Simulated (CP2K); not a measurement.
# SiF3 (trifluorosilyl): GFN2-xTB

What is the vertical electron affinity of SiF3 (trifluorosilyl) at GFN2-xTB? 

Program for the calculation: CP2K 2026.2.

### Step 1. The system as given

SiF3 has 4 atoms, charge 0, and is taken as a doublet. SMILES: `F[Si](F)F`. The shape is that of a PBE0-D4/def2-TZVP optimisation.

Bond lengths: F1–Si2 1.581 Å, Si2–F3 1.581 Å, Si2–F4 1.581 Å. Angles: F1–Si2–F3 107.9°, F1–Si2–F4 107.9°, F3–Si2–F4 107.9°.

### Step 2. A single-point energy at GFN2-xTB

File job.inp:

```
&force_eval
   method Quickstep
   &dft
      multiplicity 2
      uks T
      &qs
         method XTB
         eps_default 1.0E-10
         &xtb
            gfn_type TBLITE
            &tblite
               method GFN2
            &end tblite
            check_atomic_charges F
         &end xtb
      &end qs
      &poisson
         periodic NONE
         poisson_solver ANALYTIC
      &end poisson
      &scf
         scf_guess ATOMIC
         eps_scf 1.0E-07
         max_scf 150
         added_mos 4
         &diagonalization
            algorithm STANDARD
         &end diagonalization
         &mixing
            method DIRECT_P_MIXING
            alpha 0.4
         &end mixing
         &smear ON
            method FERMI_DIRAC
            electronic_temperature [K] 300
            fixed_magnetic_moment 1.0
         &end smear
      &end scf
      &print
         &moments
            periodic F
            reference COM
            max_moment 1
         &end moments
         &mo ON
            energies T
            occupation_numbers T
            ndigits 6
            &each
               qs_scf 0
            &end each
            add_last NUMERIC
         &end mo
         &hirshfeld OFF
         &end hirshfeld
      &end print
   &end dft
   &subsys
      &cell
         abc 17.8 18.1 17.9
         periodic NONE
      &end cell
      &coord
         UNIT bohr
         F      1.4831515    -0.9581667     2.1763976
         Si    -0.5343201     0.4026250     0.4427250
         F     -1.8788791    -1.6861081    -1.2176261
         F      0.9300476     2.2416498    -1.4014965
      &end coord
      &topology
         &center_coordinates
         &end center_coordinates
      &end topology
   &end subsys
&end force_eval

&global
   project job
   run_type ENERGY
   print_level MEDIUM
&end global
```

The run is started by

```bash
OMP_NUM_THREADS=1 cp2k.psmp job.inp > job.out
```

Output:

```text
CP2K| version string:                                       CP2K version 2026.2
[...]
 GLOBAL| Method name                                                        CP2K
[...]
 GLOBAL| Run type                                                         ENERGY
[...]
                             - Atoms:                                          4
[...]
                             - Spherical basis functions:                     21
[...]
 Number of electrons:                                                         13
[...]
  *** SCF run converged in    16 steps ***
[...]
  Fermi energy:                                                -0.30162372949201
[...]
 TB_DIPOLE| Moment [Debye]         -1.10240080       0.83050834       0.91328264
 TB_DIPOLE| Derivative [a.u.]       0.00000000       0.00000000       0.00000000
[...]
 ENERGY| Total FORCE_EVAL ( QS ) energy [hartree]            -16.032737224151155
[...]
```

It took 0.28 s on 1 thread of Arm Neoverse V1, shared host.

### Step 3. The singlet anion

File run.inp:

```
&GLOBAL
  PROJECT_NAME run
  RUN_TYPE ENERGY
  PRINT_LEVEL MEDIUM
&END GLOBAL

&FORCE_EVAL
  METHOD QS
  &DFT
    CHARGE -1
    MULTIPLICITY 1
    &QS
      METHOD XTB
      EPS_DEFAULT 1.0E-10
      &XTB
        GFN_TYPE TBLITE
        &TBLITE
          METHOD GFN2
        &END TBLITE
        CHECK_ATOMIC_CHARGES F
      &END XTB
    &END QS
    &POISSON
      PERIODIC NONE
      POISSON_SOLVER ANALYTIC
    &END POISSON
    &SCF
      SCF_GUESS ATOMIC
      EPS_SCF 1.0E-07
      MAX_SCF 150
      ADDED_MOS 2
      &DIAGONALIZATION
        ALGORITHM STANDARD
      &END DIAGONALIZATION
      &MIXING
        METHOD DIRECT_P_MIXING
        ALPHA 0.4
      &END MIXING
    &END SCF
    ! extra output
    &PRINT
      &MOMENTS
        PERIODIC F
        REFERENCE COM
        MAX_MOMENT 1
      &END MOMENTS
      &MO ON
        ENERGIES T
        OCCUPATION_NUMBERS T
        NDIGITS 6
        &EACH
          QS_SCF 0
        &END EACH
        ADD_LAST NUMERIC
      &END MO
      &HIRSHFELD OFF
      &END HIRSHFELD
    &END PRINT
  &END DFT
  &SUBSYS
    &CELL
      ABC [angstrom] 17.8 18.1 17.9
      PERIODIC NONE
    &END CELL
    &COORD
      UNIT bohr
      F      1.4831515    -0.9581667     2.1763976
      Si    -0.5343201     0.4026250     0.4427250
      F     -1.8788791    -1.6861081    -1.2176261
      F      0.9300476     2.2416498    -1.4014965
    &END COORD
    &TOPOLOGY
      &CENTER_COORDINATES
      &END CENTER_COORDINATES
    &END TOPOLOGY
  &END SUBSYS
&END FORCE_EVAL
```

The run is started by

```bash
OMP_NUM_THREADS=1 cp2k.psmp -i run.inp -o run.out
```

Output:

```text
CP2K| version string:                                       CP2K version 2026.2
[...]
 GLOBAL| Method name                                                        CP2K
[...]
 GLOBAL| Run type                                                         ENERGY
[...]
                             - Atoms:                                          4
[...]
                             - Spherical basis functions:                     21
[...]
 Number of electrons:                                                         26
[...]
  *** SCF run converged in    11 steps ***
[...]
  Fermi energy:                                                 0.12414088060894
[...]
 TB_DIPOLE| Moment [Debye]         -1.10940409       0.83594084       0.91918557
 TB_DIPOLE| Derivative [a.u.]       0.00000000       0.00000000       0.00000000
[...]
 ENERGY| Total FORCE_EVAL ( QS ) energy [hartree]            -16.229300067281255
[...]
```

Wall time 0.26 s (1 thread of Arm Neoverse V1, shared host).

### Step 4. Outcome

Level: GFN2-xTB.

| quantity | value |
| --- | --- |
| doublet SiF3: total energy | -16.03274 Eh |
| doublet SiF3: dipole moment (from atomic charges alone) | 1.66 D |
| doublet SiF3: HOMO energy (highest over α and β) | -10.09 eV |
| doublet SiF3: LUMO energy (lowest over α and β) | -9.55 eV |
| doublet SiF3: dispersion energy | -3.81 kJ/mol |
| singlet anion: total energy | -16.22930 Eh |
| singlet anion: HOMO energy | -1.16 eV |
| singlet anion: LUMO energy | 4.29 eV |
| singlet anion: HOMO–LUMO gap | 5.45 eV |
| singlet anion: dispersion energy | -4.50 kJ/mol |
| vertical electron affinity (to the singlet anion) | 5.349 eV |

At fixed nuclei the extra electron is bound by 5.35 eV (123 kcal/mol). A minimal valence basis can't be trusted even for the sign of an electron affinity. No empirical shift is applied, and without it xTB methods put this difference several eV too high. The dipole (doublet SiF3) comes from point charges on the atoms alone, without atomic dipoles, so it is partial.
